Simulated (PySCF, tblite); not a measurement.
# C₅H₁₀NSe+: geometry, infrared bands and NMR shifts

Wanted: the infrared bands and NMR shifts of C₅H₁₀NSe+ (`CC[Se@@+](C)CC#N`), by calculation.

Programs: tblite 0.8.0 and PySCF 2.14.0, with density-fitted response routines of our own. Each step states its level of theory. These are calculated values for one molecule in the gas phase, unless marked as measured. Atoms are numbered from 0 throughout.

## (1) Starting geometry

17 atoms, charge 1, multiplicity 1; geometry from: force field or distance geometry start.

Bonds of the start (Å): C0–C1 1.50, C1–Se2 1.92, Se2–C3 1.95, Se2–C4 1.93, C4–C5 1.47, C5–N6 1.16, C0–H7 1.10, C0–H8 1.12, C0–H9 1.11, C1–H10 1.12, C1–H11 1.11, C3–H12 1.12, C3–H13 1.11, C3–H14 1.11, C4–H15 1.10, C4–H16 1.11.

## (2) Geometry optimisation with GFN2-xTB

The job: settings as JSON, then the geometry in Å.

```
{"job": {"kind": "relax", "xc": "GFN2-xTB", "basis": "xTB"}, "charge": 1, "multiplicity": 1}
C     -2.049600    -1.504500     0.282800
C     -0.675400    -0.963400     0.524900
Se    -0.085600     0.353100    -0.738000
C     -0.245900     2.189200    -0.101900
C      1.798700     0.039400    -1.035700
C      2.467700    -0.118800     0.263600
N      2.999400    -0.224000     1.289800
H     -2.140700    -1.650100    -0.806000
H     -2.067800    -2.532500     0.729700
H     -2.860700    -0.864300     0.696600
H      0.013700    -1.843000     0.403400
H     -0.576300    -0.645100     1.582000
H      0.528900     2.354400     0.696600
H      0.001800     2.901300    -0.915600
H     -1.254100     2.452400     0.267900
H      2.221200     0.942700    -1.494800
H      1.917600    -0.874800    -1.655300
```

Launch:

```sh
$ OMP_NUM_THREADS=1 python probes_run.py task.json out
```

The driver reads the jobs from task.json and runs them one after another.

The log of the run:

```text
step      E/eV     max force
  0    -581.69692    2.599
  1    -581.80221    7.108
  2    -581.94751    2.599
  3    -582.03957    0.796
  4    -582.06641    0.345
  5    -582.09707    0.693
  6    -582.11126    0.551
  7    -582.12683    0.293
  8    -582.13944    0.340
  9    -582.15029    0.379
 10    -582.15825    0.255
 11    -582.16556    0.308
 12    -582.17313    0.305
 13    -582.18266    0.370
 14    -582.19318    0.368
 15    -582.20315    0.252
 16    -582.21266    0.287
 17    -582.22203    0.317
 18    -582.23029    0.324
 19    -582.23726    0.244
 20    -582.24322    0.198
 21    -582.24886    0.217
 22    -582.25454    0.235
 23    -582.25958    0.217
 24    -582.26377    0.232
 25    -582.26747    0.276
 26    -582.27099    0.226
 27    -582.27433    0.200
 28    -582.27701    0.146
 29    -582.27873    0.088
 30    -582.27998    0.093
 31    -582.28141    0.119
 32    -582.28314    0.140
 33    -582.28482    0.108
 34    -582.28618    0.098
 35    -582.28733    0.095
 36    -582.28865    0.092
 37    -582.29030    0.103
 38    -582.29207    0.091
 39    -582.29367    0.092
 40    -582.29512    0.104
 41    -582.29649    0.096
 42    -582.29854    0.103
 43    -582.30017    0.107
 44    -582.30168    0.098
 45    -582.30281    0.094
 46    -582.30404    0.097
 47    -582.30521    0.082
 48    -582.30604    0.072
 49    -582.30648    0.055
 50    -582.30676    0.052
 51    -582.30705    0.048
 52    -582.30737    0.069
 53    -582.30767    0.074
 54    -582.30799    0.061
 55    -582.30833    0.050
 56    -582.30868    0.043
 57    -582.30902    0.053
 58    -582.30939    0.060
 59    -582.30978    0.057
 60    -582.31019    0.054
 61    -582.31062    0.058
 62    -582.31111    0.068
 63    -582.31171    0.078
 64    -582.31234    0.075
 65    -582.31284    0.058
 66    -582.31321    0.047
 67    -582.31354    0.042
 68    -582.31391    0.054
 69    -582.31427    0.064
 70    -582.31458    0.055
 71    -582.31491    0.058
 72    -582.31533    0.061
 73    -582.31587    0.057
 74    -582.31644    0.063
 75    -582.31697    0.057
 76    -582.31752    0.060
 77    -582.31817    0.074
 78    -582.31885    0.063
 79    -582.31942    0.059
 80    -582.32001    0.062
 81    -582.32076    0.084
 82    -582.32212    0.119
 83    -582.32324    0.095
 84    -582.32390    0.043
 85    -582.32412    0.037
 86    -582.32425    0.030
 87    -582.32441    0.034
 88    -582.32483    0.046
 89    -582.32523    0.047
 90    -582.32576    0.055
 91    -582.32635    0.050
 92    -582.32698    0.060
 93    -582.32760    0.069
 94    -582.32841    0.099
 95    -582.32942    0.109
 96    -582.33080    0.084
 97    -582.33191    0.106
 98    -582.33289    0.086
 99    -582.33384    0.077
100    -582.33477    0.125
101    -582.33532    0.114
102    -582.33565    0.065
103    -582.33587    0.045
104    -582.33604    0.025
105    -582.33613    0.046
106    -582.33623    0.029
107    -582.33636    0.035
108    -582.33655    0.030
109    -582.33668    0.025
110    -582.33679    0.029
111    -582.33689    0.028
112    -582.33697    0.025
113    -582.33703    0.016
114    -582.33708    0.015
115    -582.33712    0.026
116    -582.33714    0.044
117    -582.33722    0.028
118    -582.33731    0.021
119    -582.33742    0.027
120    -582.33754    0.042
121    -582.33768    0.041
122    -582.33784    0.032
123    -582.33805    0.037
124    -582.33830    0.043
125    -582.33851    0.050
126    -582.33866    0.035
127    -582.33878    0.024
128    -582.33890    0.032
129    -582.33904    0.038
130    -582.33920    0.033
131    -582.33930    0.015
132    -582.33936    0.020
133    -582.33942    0.024
134    -582.33947    0.019
135    -582.33952    0.018
136    -582.33955    0.012
137    -582.33958    0.012
138    -582.33960    0.011
139    -582.33963    0.015
140    -582.33968    0.018
141    -582.33974    0.016
142    -582.33981    0.016
143    -582.33988    0.017
144    -582.33994    0.015
145    -582.33998    0.014
146    -582.34001    0.013
147    -582.34004    0.012
148    -582.34006    0.011
149    -582.34007    0.009
```

Along the way: (not every step is listed)

```
step  energy from step 0 (eV)  largest force (eV/Å)
   0                   0.0000                2.5986
   1                  -0.1053                7.1075
   2                  -0.2506                2.5994
   3                  -0.3427                0.7956
   4                  -0.3695                0.3454
   5                  -0.4002                0.6927
   6                  -0.4143                0.5509
   7                  -0.4299                0.2928
   8                  -0.4425                0.3401
  21                  -0.5519                0.2172
  34                  -0.5893                0.0982
  47                  -0.6083                0.0823
  60                  -0.6133                0.0539
  73                  -0.6190                0.0574
  86                  -0.6273                0.0296
  99                  -0.6369                0.0774
 112                  -0.6400                0.0245
 125                  -0.6416                0.0504
 138                  -0.6427                0.0114
 144                  -0.6430                0.0146
 145                  -0.6431                0.0142
 146                  -0.6431                0.0133
 147                  -0.6431                0.0122
 148                  -0.6431                0.0112
 149                  -0.6431                0.0088
```

Close pairs (by a distance rule), those that changed most:

```
  bond  before (Å)  after (Å)  change (Å)
C1–Se2       1.917      1.974      +0.056
Se2–C4       1.933      1.980      +0.047
C3–H12       1.125      1.090      -0.035
 C0–H8       1.121      1.088      -0.033
 C4–C5       1.470      1.437      -0.033
C1–H10       1.124      1.093      -0.031
 C0–H9       1.113      1.088      -0.026
 C0–C1       1.497      1.516      +0.020
```

The end geometry stands in the next job.

## (3) Infrared spectrum with GFN2-xTB

The job: settings as JSON, then the geometry in Å.

```
{"job": {"kind": "ir", "xc": "GFN2-xTB", "basis": "xTB"}, "charge": 1, "multiplicity": 1}
C     -1.994917    -1.195319     0.462780
C     -0.505582    -1.181735     0.178800
Se    -0.046526     0.211146    -1.141931
C     -0.367108     1.798808    -0.084032
C      1.927044     0.127173    -1.002783
C      2.323119     0.250044     0.372748
N      2.577927     0.355583     1.479870
H     -2.573499    -1.342436    -0.447765
H     -2.215040    -2.023240     1.133108
H     -2.323735    -0.280190     0.949883
H     -0.185794    -2.127853    -0.264630
H      0.082989    -0.979251     1.077182
H      0.085274     1.688066     0.901499
H      0.058921     2.655911    -0.604940
H     -1.443575     1.940940     0.002153
H      2.340628     0.944910    -1.601294
H      2.252877    -0.830526    -1.420557
```

The log of the run:

```text
mode    cm-1     km/mol
  1      52.5      1.05
  2      58.0      9.47
  3     111.4      6.65
  4     146.4      3.37
  5     151.7      0.10
  6     189.2      0.77
  7     196.4      0.02
  8     244.5      0.31
  9     273.0      0.39
 10     367.9      0.60
 11     420.0      1.83
 12     521.6      2.18
 13     578.7     11.56
 14     594.2      7.55
 15     757.7      9.34
 16     771.7     16.09
 17     871.5     20.73
 18     877.3     21.99
 19     975.8      9.29
 20     988.7      3.52
 21     995.1     19.75
 22    1033.2      0.71
 23    1065.6      0.32
 24    1145.7     13.41
 25    1196.8      2.49
 26    1206.6     18.37
 27    1289.0      3.76
 28    1344.9     29.05
 29    1378.2     11.49
 30    1389.8     23.96
 31    1398.0     27.50
 32    1415.9     10.24
 33    1464.8      9.65
 34    1472.5     18.42
 35    2400.4    101.36
 36    2941.6      5.71
 37    2944.8      5.50
 38    2952.8      1.46
 39    2961.6      0.77
 40    2989.5      4.90
 41    3007.4      2.61
 42    3013.1      3.60
 43    3033.7      3.16
 44    3044.9      5.06
 45    3053.2      1.72
```

Which atoms move in the most intense modes:

```
cm⁻¹  km/mol                                  atoms
 872    20.7  H13 42 %, H14 20 %, C3 14 %, H12 10 %
 877    22.0            H12 42 %, H14 29 %, C3 14 %
 995    19.8    H10 33 %, H8 17 %, H9 14 %, C0 11 %
1345    29.1            H15 45 %, H16 44 %, C4 10 %
1390    24.0                     H10 29 %, H11 28 %
1398    27.5                     H13 37 %, H14 35 %
1472    18.4              H8 48 %, H9 34 %, H7 13 %
2400   101.4                       C5 59 %, N6 40 %
```

## (4) Shielding tensors: PBE0/pcSseg-1

Settings changed since step 3:

```diff
@@ -1,2 +1,2 @@
-{"job": {"kind": "ir", "xc": "GFN2-xTB", "basis": "xTB"}, "charge": 1, "multiplicity": 1}
+{"job": {"kind": "nmr", "xc": "PBE0", "basis": "pcSseg-1"}, "charge": 1, "multiplicity": 1}
 C     -1.994917    -1.195319     0.462780
```

Level: GIAO PBE0/pcSseg-1 NMR shielding, non-relativistic, gas phase.

The log of the run:

```text
coarse grid: 63072 points
cycle   1  E = -2651.5690796606  dE = -2.145e-02  |g| = 9.483e-01  |ddm| = 3.758e+00
cycle   2  E = -2651.2976424798  dE =  2.714e-01  |g| = 1.371e+00  |ddm| = 1.831e+00
cycle   3  E = -2651.6439211196  dE = -3.463e-01  |g| = 4.373e-01  |ddm| = 1.380e+00
cycle   4  E = -2651.6818136962  dE = -3.789e-02  |g| = 1.104e-01  |ddm| = 3.045e-01
cycle   5  E = -2651.6839106096  dE = -2.097e-03  |g| = 1.959e-02  |ddm| = 1.084e-01
cycle   6  E = -2651.6840017816  dE = -9.117e-05  |g| = 6.565e-03  |ddm| = 2.205e-02
cycle   7  E = -2651.6840122619  dE = -1.048e-05  |g| = 1.236e-03  |ddm| = 5.722e-03
cycle   8  E = -2651.6840126306  dE = -3.687e-07  |g| = 4.075e-04  |ddm| = 1.332e-03
final grid: 133832 points
cycle   9  E = -2651.6839950025  dE =  3.778e-08  |g| = 7.592e-04  |ddm| = 1.521e-03
cycle  10  E = -2651.6839945620  dE =  4.405e-07  |g| = 1.623e-03  |ddm| = 1.582e-03
cycle  11  E = -2651.6839951259  dE = -5.639e-07  |g| = 1.887e-04  |ddm| = 1.069e-03
cycle  12  E = -2651.6839951349  dE = -9.024e-09  |g| = 1.234e-05  |ddm| = 1.477e-04
cycle  13  E = -2651.6839951349  dE = -2.456e-11  |g| = 3.639e-06  |ddm| = 1.480e-05
converged SCF energy = -2651.6839951349

GIAO shielding tensors (ppm)
atom      isotropic    diamagn.    paramagn.     s11        s22        s33       span
  0 C      176.027     247.658     -71.632    166.143    172.867    189.070     22.926
  1 C      137.460     254.204    -116.745    100.973    134.010    177.395     76.422
  2 Se    1418.937    3001.884   -1582.947   1236.788   1425.311   1594.711    357.923
  3 C      164.200     252.356     -88.156    148.147    150.941    193.514     45.367
  4 C      157.530     251.678     -94.148    142.591    148.015    181.983     39.392
  5 C       74.762     265.772    -191.010    -35.787    -31.160    291.234    327.020
  6 N      -67.397     336.046    -403.443   -252.923   -230.535    281.268    534.191
  7 H       29.972      28.965       1.008     24.636     28.034     37.247     12.611
  8 H       29.251      27.046       2.205     23.981     25.514     38.258     14.277
  9 H       30.163      30.424      -0.261     24.393     29.911     36.186     11.793
 10 H       28.057      31.620      -3.562     22.008     26.759     35.405     13.397
 11 H       27.870      34.093      -6.223     21.759     28.856     32.996     11.237
 12 H       28.526      32.070      -3.544     23.460     26.701     35.416     11.956
 13 H       28.800      29.055      -0.255     23.282     24.729     38.389     15.107
 14 H       28.543      29.887      -1.344     22.612     25.757     37.259     14.647
 15 H       27.844      27.452       0.393     21.874     25.277     36.383     14.508
 16 H       27.822      28.245      -0.424     22.081     25.284     36.099     14.018
```

Wall time 2.1 min (1 thread of Intel Xeon at 2.50GHz, shared host); peak memory 0.98 GiB.

Shifts follow as δ = σ(reference) − σ, with reference shieldings (ppm) from runs at the same level and on the same kind of geometry: 1H TMS 31.72, 13C TMS 186.9, 15N NH3 267.7, 77Se Me2Se 1758. The references are single molecules in the gas phase, so shifts against H2O, NH3, PH3, H3PO4 or CFCl3 are not on the usual liquid scales and can be off by tens of ppm. Atoms listed in one row are averaged.

```
        atoms                                          environment  σ (ppm)  δ (ppm)
           C5                                       nitrile carbon     74.8    112.2
           C1                                 sp3 CH2 bonded to Se    137.5     49.5
           C4                 sp3 CH2 bonded to Se, α to a nitrile    157.5     29.4
           C3                           methyl carbon bonded to Se    164.2     22.7
           C0                                        methyl carbon    176.0     10.9
          H16  hydrogen on an sp3 CH2 bonded to Se, α to a nitrile    27.82     3.90
          H15  hydrogen on an sp3 CH2 bonded to Se, α to a nitrile    27.84     3.87
          H11                  hydrogen on an sp3 CH2 bonded to Se    27.87     3.85
          H10                  hydrogen on an sp3 CH2 bonded to Se    28.06     3.66
H12, H13, H14             hydrogen on a methyl carbon bonded to Se    28.62     3.09
   H7, H8, H9                          hydrogen on a methyl carbon    29.80     1.92
          Se2                               selenium bonded to 3 C     1419      339
           N6                                     nitrile nitrogen    -67.4    335.1
```

The run also stored atomic charges by several schemes (e):

```
atoms  Mulliken    IAO  Hirshfeld  ESP fit
   C0     -0.27  -0.43      -0.10    -0.28
   C1     -0.33  -0.35      -0.04     0.03
  Se2      0.20   0.83       0.50     0.35
   C3     -0.32  -0.55      -0.09    -0.44
   C4     -0.20  -0.41      -0.02    -0.50
   C5      0.06   0.11       0.09     0.40
   N6     -0.17  -0.16      -0.14    -0.36
```

Mayer bond orders: C0–C1 1.04, C1–Se2 0.94, Se2–C3 0.99, Se2–C4 0.97, C4–C5 0.99, C5–N6 2.95.

## (5) Summary of results

| quantity | value |
| --- | --- |
| strongest single infrared mode (GFN2-xTB) | 2400 cm⁻¹, 101 km/mol |
| zero-point energy (GFN2-xTB) | 84.8 kcal/mol |
| 13C shifts against TMS (PBE0/pcSseg-1) | 112.2, 49.5, 29.4, 22.7, 10.9 ppm |
| 1H shifts against TMS (PBE0/pcSseg-1, means over atoms taken as alike) | 3.90, 3.87, 3.85, 3.66, 3.09, 1.92 ppm |
| 77Se shifts against Me2Se (PBE0/pcSseg-1) | 339 ppm |
| 15N shifts against NH3 (PBE0/pcSseg-1) | 335.1 ppm |

**Reading.** The optimisation took 149 steps and gained 0.643 eV; among the close pairs (by a distance rule), C1–Se2 changed most, from 1.917 to 1.974 Å. No mode is imaginary among the 45: a minimum at this level. The strongest single mode, at 2400 cm⁻¹, moves mainly C5 and N6. Unscaled tight-binding wavenumbers are off by several per cent, some by more. Its intensities can rank the bands wrongly. At PBE0/pcSseg-1: The widest tensor belongs to N6: span 534 ppm, with a paramagnetic part of -403 ppm. Spin-orbit coupling is left out, which matters for shieldings and couplings at and beside the heavy atoms.
